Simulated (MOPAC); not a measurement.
# One shape, several levels: C2H5NSSi (SMILES C1=N[SiH2]SC1)

We compute a comparison of 4 runs (AM1, PM3, PM6, PM7) of C2H5NSSi. 

The calculation is run with MOPAC 23.2.5.

6 further runs of the same task are left out: 2 that didn't finish, 4 set aside as unsound or not needed.

### 1 Starting point

The species is C2H5NSSi (10 atoms), meant as a singlet with charge 0. SMILES: `C1=N[SiH2]SC1`. The coordinates come from a GFN2-xTB relaxation. This is one conformer, not always the lowest.

Bond lengths: C1–N2 1.254 Å, N2–Si3 1.735 Å, Si3–S4 2.163 Å, C1–C5 1.493 Å, S4–C5 1.822 Å, C1–H6 1.087 Å, Si3–H7 1.451 Å, Si3–H8 1.451 Å, C5–H9 1.091 Å, C5–H10 1.092 Å. Some angles: C1–N2–Si3 117.0°, N2–C1–C5 123.9°, N2–Si3–S4 96.0°, Si3–S4–C5 92.5°, C1–C5–S4 110.6°, N2–C1–H6 119.8°, C5–C1–H6 116.3°, N2–Si3–H7 110.4°, N2–Si3–H8 110.6°, S4–Si3–H7 110.7°.

### 2 Energy and forces at AM1 (run 1)

calc.mop reads:

```
AM1 DISP GRADIENTS BONDS 1SCF AUX(PRECISION=6) THREADS=1
gradient of C2H5NSSi

C -0.526700 1 0.713540 1 0.748700 1
N -0.387070 1 -0.460770 1 1.167190 1
Si 0.393870 1 -1.587740 1 0.103820 1
S 0.720930 1 -0.184940 1 -1.509970 1
C -0.065680 1 1.179020 1 -0.592410 1
H -1.008860 1 1.457460 1 1.378070 1
H 1.657260 1 -2.025150 1 0.668200 1
H -0.529210 1 -2.631910 1 -0.301160 1
H 0.656010 1 1.990940 1 -0.486390 1
H -0.910560 1 1.549540 1 -1.176050 1
```

On the command line:

```sh
mopac calc.mop
```

calc.out:

```text
MOPAC v23.2.5
AM1 CALCULATION RESULTS
[...]
           Empirical Formula: C2 H5 N Si S  =    10 atoms
      MOLECULAR POINT GROUP   :   Cs
[...]
     SCF FIELD WAS ACHIEVED
[...]
                              SUM =         15.51982 KCAL/MOL = FINAL HEAT OF FORMATION
          TOTAL ENERGY            =       -809.67992 EV
          ELECTRONIC ENERGY       =      -2740.26915 EV
          CORE-CORE REPULSION     =       1930.58923 EV
          COSMO AREA              =        129.91 SQUARE ANGSTROMS
          COSMO VOLUME            =        125.19 CUBIC ANGSTROMS
          GRADIENT NORM           =         91.16854          =       28.83002 PER ATOM
          IONIZATION POTENTIAL    =          9.217691 EV
          HOMO LUMO ENERGIES (EV) =         -9.218 -1.141
          NO. OF FILLED LEVELS    =         14
          MOLECULAR WEIGHT        =        103.2137         POINT GROUP:  Cs
[...]
                             CARTESIAN COORDINATES
   1    C       -0.526700000     0.713540000     0.748700000
   2    N       -0.387070000    -0.460770000     1.167190000
   3   Si        0.393870000    -1.587740000     0.103820000
   4    S        0.720930000    -0.184940000    -1.509970000
   5    C       -0.065680000     1.179020000    -0.592410000
   6    H       -1.008860000     1.457460000     1.378070000
   7    H        1.657260000    -2.025150000     0.668200000
   8    H       -0.529210000    -2.631910000    -0.301160000
   9    H        0.656010000     1.990940000    -0.486390000
  10    H       -0.910560000     1.549540000    -1.176050000
           Empirical Formula: C2 H5 N Si S  =    10 atoms
[...]
              NET ATOMIC CHARGES AND DIPOLE CONTRIBUTIONS
  ATOM NO.   TYPE          CHARGE      No. of ELECS.   s-Pop       p-Pop
    1          C           0.008083        3.9919     1.24821     2.74370
    2          N          -0.451427        5.4514     1.69052     3.76091
    3         Si           0.916719        3.0833     0.85775     2.22553
    4          S          -0.340355        6.3404     1.91515     4.42521
    5          C          -0.237991        4.2380     1.23737     3.00062
    6          H           0.164614        0.8354     0.83539
    7          H          -0.166053        1.1661     1.16605
    8          H          -0.166011        1.1660     1.16601
    9          H           0.136330        0.8637     0.86367
   10          H           0.136092        0.8639     0.86391
 DIPOLE           X         Y         Z       TOTAL
 POINT-CHG.    -0.414     0.173     0.811     0.926
 HYBRID        -0.352     0.837     0.266     0.946
 SUM           -0.766     1.010     1.076     1.663
[...]
 * JOB ENDED NORMALLY *
[...]
```

Run time: 0.04 s. Hardware: 1 thread of Arm Neoverse N1, shared host.

### 3 Energy and forces at PM3 (run 2)

job.mop reads:

```
DISP BONDS GRADIENTS 1SCF PM3 AUX(PRECISION=6) T=10M THREADS=1
C2H5NSSi gradient

C     -0.526700 +1     0.713540 +1     0.748700 +1
N     -0.387070 +1    -0.460770 +1     1.167190 +1
Si     0.393870 +1    -1.587740 +1     0.103820 +1
S      0.720930 +1    -0.184940 +1    -1.509970 +1
C     -0.065680 +1     1.179020 +1    -0.592410 +1
H     -1.008860 +1     1.457460 +1     1.378070 +1
H      1.657260 +1    -2.025150 +1     0.668200 +1
H     -0.529210 +1    -2.631910 +1    -0.301160 +1
H      0.656010 +1     1.990940 +1    -0.486390 +1
H     -0.910560 +1     1.549540 +1    -1.176050 +1
```

On the command line:

```sh
mopac job.mop
```

job.out:

```text
MOPAC v23.2.5
PM3 CALCULATION RESULTS
[...]
           Empirical Formula: C2 H5 N Si S  =    10 atoms
      MOLECULAR POINT GROUP   :   Cs
[...]
     SCF FIELD WAS ACHIEVED
[...]
                              SUM =          6.76730 KCAL/MOL = FINAL HEAT OF FORMATION
          TOTAL ENERGY            =       -734.98623 EV
          ELECTRONIC ENERGY       =      -2547.03326 EV
          CORE-CORE REPULSION     =       1812.04703 EV
          COSMO AREA              =        129.91 SQUARE ANGSTROMS
          COSMO VOLUME            =        125.19 CUBIC ANGSTROMS
          GRADIENT NORM           =         88.93664          =       28.12424 PER ATOM
          IONIZATION POTENTIAL    =          8.848072 EV
          HOMO LUMO ENERGIES (EV) =         -8.848 -1.347
          NO. OF FILLED LEVELS    =         14
          MOLECULAR WEIGHT        =        103.2137         POINT GROUP:  Cs
[...]
                             CARTESIAN COORDINATES
   1    C       -0.526700000     0.713540000     0.748700000
   2    N       -0.387070000    -0.460770000     1.167190000
   3   Si        0.393870000    -1.587740000     0.103820000
   4    S        0.720930000    -0.184940000    -1.509970000
   5    C       -0.065680000     1.179020000    -0.592410000
   6    H       -1.008860000     1.457460000     1.378070000
   7    H        1.657260000    -2.025150000     0.668200000
   8    H       -0.529210000    -2.631910000    -0.301160000
   9    H        0.656010000     1.990940000    -0.486390000
  10    H       -0.910560000     1.549540000    -1.176050000
           Empirical Formula: C2 H5 N Si S  =    10 atoms
[...]
              NET ATOMIC CHARGES AND DIPOLE CONTRIBUTIONS
  ATOM NO.   TYPE          CHARGE      No. of ELECS.   s-Pop       p-Pop
    1          C          -0.028262        4.0283     1.21649     2.81178
    2          N          -0.242953        5.2430     1.61192     3.63103
    3         Si           0.591809        3.4082     0.97571     2.43248
    4          S          -0.242633        6.2426     1.92123     4.32140
    5          C          -0.176703        4.1767     1.17691     2.99980
    6          H           0.109364        0.8906     0.89064
    7          H          -0.105015        1.1050     1.10502
    8          H          -0.104887        1.1049     1.10489
    9          H           0.099730        0.9003     0.90027
   10          H           0.099550        0.9005     0.90045
 DIPOLE           X         Y         Z       TOTAL
 POINT-CHG.    -0.362    -0.050     0.837     0.914
 HYBRID        -0.301     0.681     0.246     0.784
 SUM           -0.663     0.631     1.083     1.418
[...]
 * JOB ENDED NORMALLY *
[...]
```

It took 0.04 s on 1 thread of Arm Neoverse N1, shared host.

### 4 Energy and forces at PM6 (run 3)

calc.mop reads:

```
PM6 1SCF BONDS GRADIENTS DISP AUX(PRECISION=6) THREADS=1
C2H5NSSi, PM6

C     -0.526700 1     0.713540 1     0.748700 1
N     -0.387070 1    -0.460770 1     1.167190 1
Si     0.393870 1    -1.587740 1     0.103820 1
S      0.720930 1    -0.184940 1    -1.509970 1
C     -0.065680 1     1.179020 1    -0.592410 1
H     -1.008860 1     1.457460 1     1.378070 1
H      1.657260 1    -2.025150 1     0.668200 1
H     -0.529210 1    -2.631910 1    -0.301160 1
H      0.656010 1     1.990940 1    -0.486390 1
H     -0.910560 1     1.549540 1    -1.176050 1
```

On the command line:

```sh
mopac calc.mop
```

calc.out:

```text
MOPAC v23.2.5
PM6 CALCULATION RESULTS
[...]
           Empirical Formula: C2 H5 N Si S  =    10 atoms
      MOLECULAR POINT GROUP   :   Cs
[...]
     SCF FIELD WAS ACHIEVED
[...]
                              SUM =          8.00217 KCAL/MOL = FINAL HEAT OF FORMATION
          TOTAL ENERGY            =       -740.01120 EV
          ELECTRONIC ENERGY       =      -2601.99778 EV
          CORE-CORE REPULSION     =       1861.98659 EV
          COSMO AREA              =        129.91 SQUARE ANGSTROMS
          COSMO VOLUME            =        125.19 CUBIC ANGSTROMS
          GRADIENT NORM           =         76.79751          =       24.28551 PER ATOM
          IONIZATION POTENTIAL    =          9.034485 EV
          HOMO LUMO ENERGIES (EV) =         -9.034 -0.425
          NO. OF FILLED LEVELS    =         14
          MOLECULAR WEIGHT        =        103.2137         POINT GROUP:  Cs
[...]
                             CARTESIAN COORDINATES
   1    C       -0.526700000     0.713540000     0.748700000
   2    N       -0.387070000    -0.460770000     1.167190000
   3   Si        0.393870000    -1.587740000     0.103820000
   4    S        0.720930000    -0.184940000    -1.509970000
   5    C       -0.065680000     1.179020000    -0.592410000
   6    H       -1.008860000     1.457460000     1.378070000
   7    H        1.657260000    -2.025150000     0.668200000
   8    H       -0.529210000    -2.631910000    -0.301160000
   9    H        0.656010000     1.990940000    -0.486390000
  10    H       -0.910560000     1.549540000    -1.176050000
           Empirical Formula: C2 H5 N Si S  =    10 atoms
[...]
              NET ATOMIC CHARGES AND DIPOLE CONTRIBUTIONS
  ATOM NO.   TYPE          CHARGE      No. of ELECS.   s-Pop       p-Pop       d-Pop
    1          C           0.191126        3.8089     1.10897     2.69991
    2          N          -0.484051        5.4841     1.65012     3.83393
    3         Si           0.495126        3.5049     1.15260     1.57095     0.78132
    4          S          -0.334562        6.3346     1.92160     4.31824     0.09472
    5          C          -0.403702        4.4037     1.11668     3.28702
    6          H           0.149665        0.8503     0.85033
    7          H           0.004953        0.9950     0.99505
    8          H           0.004829        0.9952     0.99517
    9          H           0.188292        0.8117     0.81171
   10          H           0.188324        0.8117     0.81168
 DIPOLE           X         Y         Z       TOTAL
 POINT-CHG.    -0.606     0.102     1.292     1.431
 HYBRID         0.077     1.165    -0.911     1.481
 SUM           -0.530     1.267     0.381     1.425
[...]
 * JOB ENDED NORMALLY *
[...]
```

Wall time 0.04 s (1 thread of Arm Neoverse N1, shared host).

### 5 Energy and gradient at PM7 (run 4)

job.mop reads:

```
PM7 1SCF DISP GRADIENTS BONDS AUX(PRECISION=9) THREADS=1
C2H5NSSi, PM7

C -0.526700 1 0.713540 1 0.748700 1
N -0.387070 1 -0.460770 1 1.167190 1
Si 0.393870 1 -1.587740 1 0.103820 1
S 0.720930 1 -0.184940 1 -1.509970 1
C -0.065680 1 1.179020 1 -0.592410 1
H -1.008860 1 1.457460 1 1.378070 1
H 1.657260 1 -2.025150 1 0.668200 1
H -0.529210 1 -2.631910 1 -0.301160 1
H 0.656010 1 1.990940 1 -0.486390 1
H -0.910560 1 1.549540 1 -1.176050 1
```

On the command line:

```sh
mopac job.mop
```

job.out:

```text
MOPAC v23.2.5
PM7 CALCULATION RESULTS
[...]
           Empirical Formula: C2 H5 N Si S  =    10 atoms
      MOLECULAR POINT GROUP   :   Cs
[...]
     SCF FIELD WAS ACHIEVED
[...]
                              SUM =         -3.03151 KCAL/MOL = FINAL HEAT OF FORMATION
          TOTAL ENERGY            =       -778.27877 EV
          ELECTRONIC ENERGY       =      -2679.65340 EV
          CORE-CORE REPULSION     =       1901.37463 EV
          COSMO AREA              =        129.91 SQUARE ANGSTROMS
          COSMO VOLUME            =        125.19 CUBIC ANGSTROMS
          GRADIENT NORM           =         82.22725          =       26.00254 PER ATOM
          IONIZATION POTENTIAL    =          9.194657 EV
          HOMO LUMO ENERGIES (EV) =         -9.195 -0.692
          NO. OF FILLED LEVELS    =         14
          MOLECULAR WEIGHT        =        103.2137         POINT GROUP:  Cs
[...]
                             CARTESIAN COORDINATES
   1    C       -0.526700000     0.713540000     0.748700000
   2    N       -0.387070000    -0.460770000     1.167190000
   3   Si        0.393870000    -1.587740000     0.103820000
   4    S        0.720930000    -0.184940000    -1.509970000
   5    C       -0.065680000     1.179020000    -0.592410000
   6    H       -1.008860000     1.457460000     1.378070000
   7    H        1.657260000    -2.025150000     0.668200000
   8    H       -0.529210000    -2.631910000    -0.301160000
   9    H        0.656010000     1.990940000    -0.486390000
  10    H       -0.910560000     1.549540000    -1.176050000
           Empirical Formula: C2 H5 N Si S  =    10 atoms
[...]
              NET ATOMIC CHARGES AND DIPOLE CONTRIBUTIONS
  ATOM NO.   TYPE          CHARGE      No. of ELECS.   s-Pop       p-Pop       d-Pop
    1          C           0.166879        3.8331     1.09596     2.73716
    2          N          -0.491032        5.4910     1.70671     3.78432
    3         Si           0.199571        3.8004     0.88208     2.73057     0.18777
    4          S          -0.163881        6.1639     1.89458     4.18450     0.08480
    5          C          -0.409577        4.4096     1.08690     3.32268
    6          H           0.168043        0.8320     0.83196
    7          H           0.079933        0.9201     0.92007
    8          H           0.079881        0.9201     0.92012
    9          H           0.185082        0.8149     0.81492
   10          H           0.185101        0.8149     0.81490
 DIPOLE           X         Y         Z       TOTAL
 POINT-CHG.    -0.177     0.499     0.076     0.535
 HYBRID        -0.197     0.972    -0.172     1.007
 SUM           -0.374     1.472    -0.096     1.522
[...]
 * JOB ENDED NORMALLY *
[...]
```

It took 0.04 s on 1 thread of Arm Neoverse N1, shared host.

### 6 Overview of the runs

| run | level | heat of formation (kcal/mol) | dipole moment (D) | HOMO energy (eV) | LUMO energy (eV) | wall time |
| --- | --- | --- | --- | --- | --- | --- |
| 1 | AM1 | 15.52 | 1.66 | -9.22 | -1.14 | 0.04 s |
| 2 | PM3 | 6.77 | 1.42 | -8.85 | -1.35 | 0.04 s |
| 3 | PM6 | 8.00 | 1.43 | -9.03 | -0.42 | 0.04 s |
| 4 | PM7 | -3.03 | 1.52 | -9.20 | -0.69 | 0.04 s |

### 7 Results

| quantity | value |
| --- | --- |
| run 4: total energy | -28.60122 Eh |
| run 4: dipole moment | 1.52 D |
| run 4: HOMO energy | -9.20 eV |
| run 4: LUMO energy | -0.69 eV |
| run 4: HOMO–LUMO gap | 8.50 eV |
| run 4: dispersion energy | -1.33 kJ/mol |
| run 4: heat of formation at this unrelaxed shape | -3.0 kcal/mol |
| run 4: largest force on an atom | 2.434 eV/Å |

The dipole moment (its size) runs from 1.42 D (PM3) to 1.66 D (AM1). The HOMO–LUMO gap runs from 7.50 eV (PM3) to 8.61 eV (PM6). Force-field and semi-empirical energies have zeros of their own, so their totals don't compare. All runs together took 0.16 s, the longest 0.04 s.
